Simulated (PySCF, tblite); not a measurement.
# C7H10BBr: geometry, infrared bands and NMR shifts

What infrared bands and NMR shifts should C7H10BBr (`C=C1CB[C@H](CBr)C1=C`) show?

The runs use tblite 0.8.0 and PySCF 2.14.0, with density-fitted response routines of our own; the level of theory stands in each step. All values are computed, except where a source is named. Atoms count from 0, in the outputs and in this text.

### Step 1. The molecule as given

19 atoms, charge 0, multiplicity 1; geometry from: force field or distance geometry start.

Bonds of the start (Å): C0–C1 1.31, C1–C2 1.51, C2–B3 1.60, B3–C4 1.59, C4–C5 1.48, C5–Br6 1.93, C4–C7 1.50, C7–C8 1.32, C7–C1 1.46, C0–H9 1.09, C0–H10 1.08, C2–H11 1.13, C2–H12 1.10, B3–H13 1.20, C4–H14 1.12, C5–H15 1.12, C5–H16 1.12, C8–H17 1.09, C8–H18 1.08.

### Step 2. Relaxing the molecule with GFN2-xTB

What the job is given:

```
{"job": {"kind": "relax", "xc": "GFN2-xTB", "basis": "xTB"}, "charge": 0, "multiplicity": 1}
C     -2.320000     0.836800     0.648200
C     -1.204800     0.219500     0.350100
C     -1.050800    -1.279900     0.456800
B     -0.160200    -1.520000    -0.854900
C      0.842000    -0.291000    -0.840900
C      2.178900    -0.600100    -0.276600
Br     2.058800    -1.177000     1.563500
C      0.086100     0.752900    -0.077400
C      0.505300     1.977200     0.167000
H     -3.233600     0.331300     0.976300
H     -2.339400     1.916400     0.551100
H     -2.067000    -1.762300     0.343400
H     -0.545800    -1.584600     1.390200
H     -0.684800    -1.852300    -1.878000
H      0.992300     0.141600    -1.860800
H      2.874600     0.280700    -0.348800
H      2.691000    -1.404000    -0.866000
H     -0.093500     2.696000     0.729800
H      1.461200     2.328000    -0.180700
```

Launch:

```
$ OMP_NUM_THREADS=1 python probes_run.py task.json out
```

One launch serves the whole session: the jobs run in the order shown.

Standard output:

```text
step      E/eV     max force
  0    -688.93002    2.170
  1    -689.15628    1.344
  2    -689.25167    0.814
  3    -689.30805    0.661
  4    -689.35969    0.503
  5    -689.37967    0.356
  6    -689.39527    0.317
  7    -689.40366    0.274
  8    -689.41177    0.245
  9    -689.42004    0.288
 10    -689.42950    0.246
 11    -689.43908    0.266
 12    -689.44847    0.235
 13    -689.45882    0.227
 14    -689.46856    0.254
 15    -689.47734    0.241
 16    -689.48567    0.230
 17    -689.49388    0.188
 18    -689.50210    0.218
 19    -689.51150    0.288
 20    -689.52356    0.303
 21    -689.53787    0.296
 22    -689.55234    0.288
 23    -689.56538    0.257
 24    -689.57588    0.269
 25    -689.57152    0.699
 26    -689.58936    0.198
 27    -689.59373    0.154
 28    -689.60097    0.157
 29    -689.60378    0.152
 30    -689.60886    0.135
 31    -689.61270    0.143
 32    -689.61733    0.175
 33    -689.62189    0.185
 34    -689.62677    0.120
 35    -689.63045    0.129
 36    -689.63346    0.135
 37    -689.63671    0.160
 38    -689.64049    0.137
 39    -689.64375    0.108
 40    -689.64592    0.091
 41    -689.64759    0.115
 42    -689.64929    0.149
 43    -689.65081    0.095
 44    -689.65214    0.073
 45    -689.65332    0.075
 46    -689.65411    0.075
 47    -689.65530    0.088
 48    -689.65627    0.093
 49    -689.65715    0.067
 50    -689.65793    0.073
 51    -689.65861    0.058
 52    -689.65921    0.059
 53    -689.65973    0.053
 54    -689.66026    0.056
 55    -689.66075    0.052
 56    -689.66105    0.031
 57    -689.66120    0.024
 58    -689.66130    0.024
 59    -689.66140    0.031
 60    -689.66150    0.024
 61    -689.66156    0.017
 62    -689.66161    0.016
 63    -689.66164    0.011
 64    -689.66166    0.010
```

Relaxation path: (not every step is listed)

```
step  energy from step 0 (eV)  largest force (eV/Å)
   0                   0.0000                2.1704
   1                  -0.2263                1.3436
   2                  -0.3216                0.8136
   3                  -0.3780                0.6614
   4                  -0.4297                0.5028
   5                  -0.4497                0.3557
   6                  -0.4652                0.3175
   7                  -0.4736                0.2741
   8                  -0.4818                0.2446
  13                  -0.5288                0.2270
  18                  -0.5721                0.2177
  23                  -0.6354                0.2568
  28                  -0.6709                0.1565
  33                  -0.6919                0.1849
  38                  -0.7105                0.1369
  43                  -0.7208                0.0950
  48                  -0.7262                0.0934
  53                  -0.7297                0.0532
  58                  -0.7313                0.0242
  59                  -0.7314                0.0306
  60                  -0.7315                0.0239
  61                  -0.7315                0.0168
  62                  -0.7316                0.0158
  63                  -0.7316                0.0112
  64                  -0.7316                0.0099
```

Close pairs (by a distance rule), those that changed most:

```
  bond  before (Å)  after (Å)  change (Å)
 C4–C5       1.484      1.525      +0.041
 C2–B3       1.604      1.563      -0.040
C2–H11       1.131      1.091      -0.040
C5–H15       1.125      1.089      -0.035
C5–H16       1.121      1.089      -0.031
B3–H13       1.197      1.166      -0.030
C5–Br6       1.932      1.956      +0.024
 C4–C7       1.498      1.521      +0.023
```

The final coordinates are the input of the step that follows.

### Step 3. Infrared spectrum with GFN2-xTB

What the job is given:

```
{"job": {"kind": "ir", "xc": "GFN2-xTB", "basis": "xTB"}, "charge": 0, "multiplicity": 1}
C     -2.260939     0.966398     0.853200
C     -1.257234     0.242852     0.370143
C     -1.315010    -1.252889     0.164278
B     -0.098979    -1.605911    -0.752730
C      0.785090    -0.288803    -0.881610
C      2.219292    -0.484054    -0.401503
Br     2.253236    -1.193989     1.421205
C      0.036159     0.767749    -0.083625
C      0.509493     1.982610     0.171304
H     -3.189218     0.508242     1.150263
H     -2.199826     2.034532     0.968099
H     -2.301730    -1.578362    -0.167939
H     -1.167794    -1.743226     1.134906
H      0.162331    -2.642906    -1.218623
H      0.859633     0.049441    -1.925258
H      2.781160     0.448408    -0.363887
H      2.749570    -1.212172    -1.014230
H     -0.039428     2.691061     0.765927
H      1.464391     2.320271    -0.197382
```

Standard output:

```text
mode    cm-1     km/mol
  1      17.2      0.65
  2      45.8      1.87
  3      76.3      3.47
  4     130.1      1.03
  5     269.3      3.36
  6     292.2      2.45
  7     330.3      0.49
  8     376.4      6.28
  9     425.6      0.54
 10     489.5      0.53
 11     530.3      2.67
 12     556.1     27.17
 13     610.6      1.84
 14     643.2      3.42
 15     666.1     20.00
 16     735.1     25.85
 17     745.7      4.13
 18     808.0     60.21
 19     825.0     62.12
 20     854.0      6.13
 21     882.3     14.19
 22     887.9     24.90
 23     891.1     16.87
 24     951.2      0.44
 25     974.8      4.27
 26    1036.4      4.85
 27    1057.4      2.70
 28    1097.8     26.52
 29    1106.4     57.84
 30    1163.7      5.97
 31    1191.8     66.03
 32    1209.1      6.63
 33    1232.1     19.87
 34    1257.3     49.55
 35    1280.5     12.53
 36    1396.8      1.30
 37    1407.2     37.25
 38    1424.8      1.95
 39    1437.5      1.85
 40    1672.8      6.61
 41    1703.9      2.37
 42    2681.6    112.11
 43    2879.6     24.49
 44    2912.2     20.07
 45    2988.4      1.88
 46    2989.2     28.89
 47    2994.1     18.33
 48    3098.9     24.79
 49    3106.9     19.00
 50    3128.8     25.53
 51    3133.8     33.00
```

Which atoms move in the most intense modes:

```
cm⁻¹  km/mol                         atoms
 808    60.2    B3 16 %, C2 14 %, H13 14 %
 825    62.1    H13 44 %, C4 14 %, B3 12 %
1106    57.8   B3 42 %, H14 12 %, H13 12 %
1192    66.0    C4 27 %, H16 22 %, C5 11 %
1257    49.5  H15 26 %, H16 23 %, H14 15 %
1407    37.2            H11 48 %, H12 44 %
2682   112.1                      H13 92 %
3134    33.0            H17 63 %, H10 17 %
```

### Step 4. NMR shieldings: PBE0/pcSseg-1

Settings changed since step 3:

```diff
@@ -1,2 +1,2 @@
-{"job": {"kind": "ir", "xc": "GFN2-xTB", "basis": "xTB"}, "charge": 0, "multiplicity": 1}
+{"job": {"kind": "nmr", "xc": "PBE0", "basis": "pcSseg-1"}, "charge": 0, "multiplicity": 1}
 C     -2.260939     0.966398     0.853200
```

Method: GIAO PBE0/pcSseg-1 NMR shielding, non-relativistic, gas phase.

Standard output:

```text
coarse grid: 73496 points
cycle   1  E = -2870.6816961846  dE = -3.667e-02  |g| = 7.889e-01  |ddm| = 4.197e+00
cycle   2  E = -2870.6924748697  dE = -1.078e-02  |g| = 5.077e-01  |ddm| = 9.296e-01
cycle   3  E = -2870.7365799802  dE = -4.411e-02  |g| = 1.203e-01  |ddm| = 5.923e-01
cycle   4  E = -2870.7400334196  dE = -3.453e-03  |g| = 3.646e-02  |ddm| = 1.677e-01
cycle   5  E = -2870.7402819637  dE = -2.485e-04  |g| = 1.397e-02  |ddm| = 4.452e-02
cycle   6  E = -2870.7403295740  dE = -4.761e-05  |g| = 2.543e-03  |ddm| = 1.361e-02
cycle   7  E = -2870.7403307124  dE = -1.138e-06  |g| = 1.183e-03  |ddm| = 3.659e-03
final grid: 156464 points
cycle   8  E = -2870.7402564652  dE =  5.356e-07  |g| = 1.957e-03  |ddm| = 4.570e-03
cycle   9  E = -2870.7402546092  dE =  1.856e-06  |g| = 3.334e-03  |ddm| = 5.539e-03
cycle  10  E = -2870.7402574498  dE = -2.841e-06  |g| = 2.633e-04  |ddm| = 3.462e-03
cycle  11  E = -2870.7402574670  dE = -1.717e-08  |g| = 2.817e-05  |ddm| = 2.480e-04
cycle  12  E = -2870.7402574672  dE = -2.019e-10  |g| = 7.083e-06  |ddm| = 4.488e-05
converged SCF energy = -2870.7402574672

GIAO shielding tensors (ppm)
atom      isotropic    diamagn.    paramagn.     s11        s22        s33       span
  0 C       72.869     252.482    -179.613    -32.235     86.165    164.678    196.914
  1 C       27.928     259.115    -231.188    -83.182     37.926    129.039    212.221
  2 C      144.210     252.198    -107.989    130.764    143.236    158.629     27.865
  3 B        6.408     187.916    -181.508    -68.994    -24.930    113.148    182.142
  4 C      135.242     249.227    -113.984    121.988    135.247    148.492     26.504
  5 C      139.200     244.194    -104.993    116.585    142.985    158.031     41.446
  6 Br    2322.311    3123.901    -801.590   1814.658   2175.710   2976.565   1161.907
  7 C       25.962     260.411    -234.449    -86.508     31.496    132.899    219.408
  8 C       72.683     254.217    -181.535    -39.268     83.381    173.934    213.202
  9 H       26.297      30.078      -3.781     23.877     24.427     30.587      6.709
 10 H       25.681      32.291      -6.610     23.155     24.015     29.874      6.720
 11 H       28.857      29.531      -0.673     24.145     28.632     33.795      9.651
 12 H       28.981      29.080      -0.099     26.036     27.745     33.161      7.125
 13 H       23.470      29.564      -6.094     16.764     24.959     28.688     11.923
 14 H       28.877      30.469      -1.593     23.486     27.856     35.287     11.800
 15 H       27.841      29.845      -2.005     22.617     26.100     34.805     12.188
 16 H       27.477      28.406      -0.929     21.424     26.375     34.633     13.209
 17 H       25.398      32.637      -7.239     22.758     24.540     28.896      6.138
 18 H       26.208      32.060      -5.851     22.920     24.371     31.333      8.413
```

It took 1.8 min on 1 thread of Arm Neoverse N1, shared host; peak memory 1 GiB.

Shifts follow as δ = σ(reference) − σ, with reference shieldings (ppm) from runs at the same level and on the same kind of geometry: 1H TMS 31.72, 13C TMS 186.9, 11B BF3·OEt2 100.1, 79Br HBr 2622. The references are single molecules in the gas phase.

```csv
atoms,environment,σ (ppm),δ (ppm),δ scaled to CDCl3
C7,fully substituted alkene carbon,26.0,161.0,155.2
C1,fully substituted alkene carbon,27.9,159.0,153.3
C8,terminal =CH2 carbon,72.7,114.2,109.6
C0,terminal =CH2 carbon,72.9,114.1,109.4
C4,allylic sp3 CH bonded to B,135.2,51.7,48.5
C5,sp3 CH2 bonded to Br,139.2,47.7,29.8
C2,allylic sp3 CH2 bonded to B,144.2,42.7,39.8
H13,"hydrogen on a boron bonded to 2 C, in a 5-membered ring",23.47,8.25,–
H17,hydrogen on a terminal =CH2 carbon,25.40,6.32,6.06
H10,hydrogen on a terminal =CH2 carbon,25.68,6.04,5.80
H18,hydrogen on a terminal =CH2 carbon,26.21,5.51,5.30
H9,hydrogen on a terminal =CH2 carbon,26.30,5.42,5.22
H16,hydrogen on an sp3 CH2 bonded to Br,27.48,4.24,4.10
H15,hydrogen on an sp3 CH2 bonded to Br,27.84,3.88,3.76
H11,hydrogen on an allylic sp3 CH2 bonded to B,28.86,2.86,2.80
H14,hydrogen on an allylic sp3 CH bonded to B,28.88,2.84,2.78
H12,hydrogen on an allylic sp3 CH2 bonded to B,28.98,2.74,2.68
B3,"boron bonded to 2 C, H, in a 5-membered ring",6.4,93.7,–
Br6,bromine bonded to C,2322,300,–
```

The scaled column applies a straight-line fit of computed shieldings to shifts measured in CDCl3, with any fitted terms for Cl, Br or S neighbours (root-mean-square error 0.16 ppm for H, 1.9 ppm for C).

Charges from the same density, by scheme (e):

```
atoms  Mulliken    IAO  Hirshfeld  ESP fit
   C0     -0.04  -0.33      -0.11    -0.61
   C1     -0.33   0.02       0.00     0.33
   C2     -0.37  -0.43      -0.15    -0.40
   B3      0.51   0.20       0.17     0.19
   C4     -0.43  -0.27      -0.10     0.26
   C5     -0.14  -0.26      -0.04    -0.69
  Br6     -0.19  -0.07      -0.04    -0.05
   C7     -0.23   0.01       0.00    -0.18
   C8     -0.02  -0.32      -0.11    -0.43
```

Mayer bond orders: C0–C1 2.01, C1–C2 1.08, C2–B3 0.98, B3–C4 0.90, C4–C5 1.03, C5–Br6 0.99, C4–C7 0.99, C7–C8 2.00, C7–C1 1.00.

Ring of atoms C1, C2, B3, C4, C7: NICS(0) 5.0, NICS(1) -2.0, NICS(1)zz -4.1 ppm (means of both faces).

Orbitals, density, ELF and potential are computed afterwards from the orbital file.

Frontier orbitals at PBE0/pcSseg-1, with the share of their density that lies nearest to each atom:

```
orbital  energy (eV)                                         lies on
   HOMO        -6.51  C0, C8 about 26 % each; C1, C7 about 14 % each
   LUMO        -1.46                B3 34 %; H12, H13 about 7 % each
```

ELF in a plane through or near 12 of the atoms.

Ten even steps from '0' (0.00) to '9' (1.00):
```
0000000000000000000000000000
0000000000000000000000000000
0000000000120000000000000000
0000000005996000000000000000
0000000049999300268510000000
0000000028998443699930000000
0000000001551494289700000000
0000189610251482263004630000
0000699952488336983049991000
0000699967855315237589994000
0000036615858659438338851000
0000005997215235524686100000
0000018997004885104999400000
0000007971166135511999700000
0000000000899659980066100000
0000000003999669993000000000
0000000000575116860000000000
0000000000000000100000000000
0000000000000000000000000000
0000000000000000000000000000
```
The map spans 12.0 Å across and 10.5 Å up, centred on the molecule. Atoms in the plane (x, y in Å): C0 (2.6, -0.4), C1 (1.3, 0.1), C2 (1.0, 1.5), C5 (-2.3, -0.1), C7 (0.1, -0.7), C8 (0.1, -2.1), H9 (3.4, 0.3), H10 (2.8, -1.4), H15 (-2.6, -1.2), H16 (-3.1, 0.5), H17 (0.9, -2.6), H18 (-0.9, -2.6).

log10 of the density (e/Å³) in the same plane.

Ten even steps from ' ' (-4.0) to '@' (1.3):
```
                                                        
                    ........                            
                ..::::--::::::..........                
              ..::--======------------::..              
              ::--==++**++++====++++====--..            
            ..::--++**************##**++==::..          
        ..::----==++****########%%####++==--::..        
      ..--==++++++++****######%%%%##**++======--::..    
      ::==++**##******####****######**++****++==--..    
    ..::==++##%%##########****##%%@@########**++--::    
      ::--++**##%%%%############%%%%%%@@@@##**==--..    
      ..--==++######****####@@####**####%%**++==::..    
      ..::==++####**++++**##%%##**++**##%%**++--::      
        ..--==++++++++**##%%@@##**++++****++==--..      
          ..::----==++######%%%%##**========--..        
              ..::==++************++==--::::..          
                ..::--==============--....              
                  ..::------------::..                  
                        ..........                      
                                                        
```
The map spans 12.0 Å across and 10.5 Å up, centred on the molecule. Atoms in the plane (x, y in Å): C0 (2.6, -0.4), C1 (1.3, 0.1), C2 (1.0, 1.5), C5 (-2.3, -0.1), C7 (0.1, -0.7), C8 (0.1, -2.1), H9 (3.4, 0.3), H10 (2.8, -1.4), H15 (-2.6, -1.2), H16 (-3.1, 0.5), H17 (0.9, -2.6), H18 (-0.9, -2.6).

On the surface of density 0.002 e/bohr³ the electrostatic potential runs from -0.95 V near Br6 to 1.14 V near B3.

### Step 5. Results

| quantity | value |
| --- | --- |
| strongest single infrared mode (GFN2-xTB) | 2682 cm⁻¹, 112 km/mol |
| zero-point energy (GFN2-xTB) | 92.4 kcal/mol |
| 13C shifts against TMS (PBE0/pcSseg-1) | 161.0, 159.0, 114.2, 114.1, 51.7, 47.7, 42.7 ppm |
| 1H shifts against TMS (PBE0/pcSseg-1) | 8.25, 6.32, 6.04, 5.51, 5.42, 4.24, 3.88, 2.86, 2.84, 2.74 ppm |
| 11B shifts against BF3·OEt2 (PBE0/pcSseg-1) | 93.7 ppm |
| 79Br shifts against HBr (PBE0/pcSseg-1) | 300 ppm |
| surface potential, least and greatest | -0.95 V and 1.14 V |

Over 64 steps the energy fell by 0.732 eV; of the close pairs, C4–C5 changed most, 1.484 to 1.525 Å. All 51 modes are real, so the xTB geometry is a minimum. The strongest single mode, at 2682 cm⁻¹, moves mainly H13. GFN2-xTB is a fitted tight-binding method: band positions and strengths are rough. Its intensities can rank the bands wrongly. C5 stands next to heavy halogen, whose spin-orbit shielding this run leaves out, so the computed shift lies too far downfield, most of all for carbon beside Br or I. At PBE0/pcSseg-1: Shielding is most anisotropic at Br6 (span 1162 ppm, paramagnetic term -802 ppm). By nearest atom (PBE0/pcSseg-1), the HOMO sits on C0, C8 about 26 % each; C1, C7 about 14 % each and the LUMO on B3 34 %; H12, H13 about 7 % each. Spin-orbit coupling is left out, which matters for shieldings and couplings at and beside the heavy atoms.
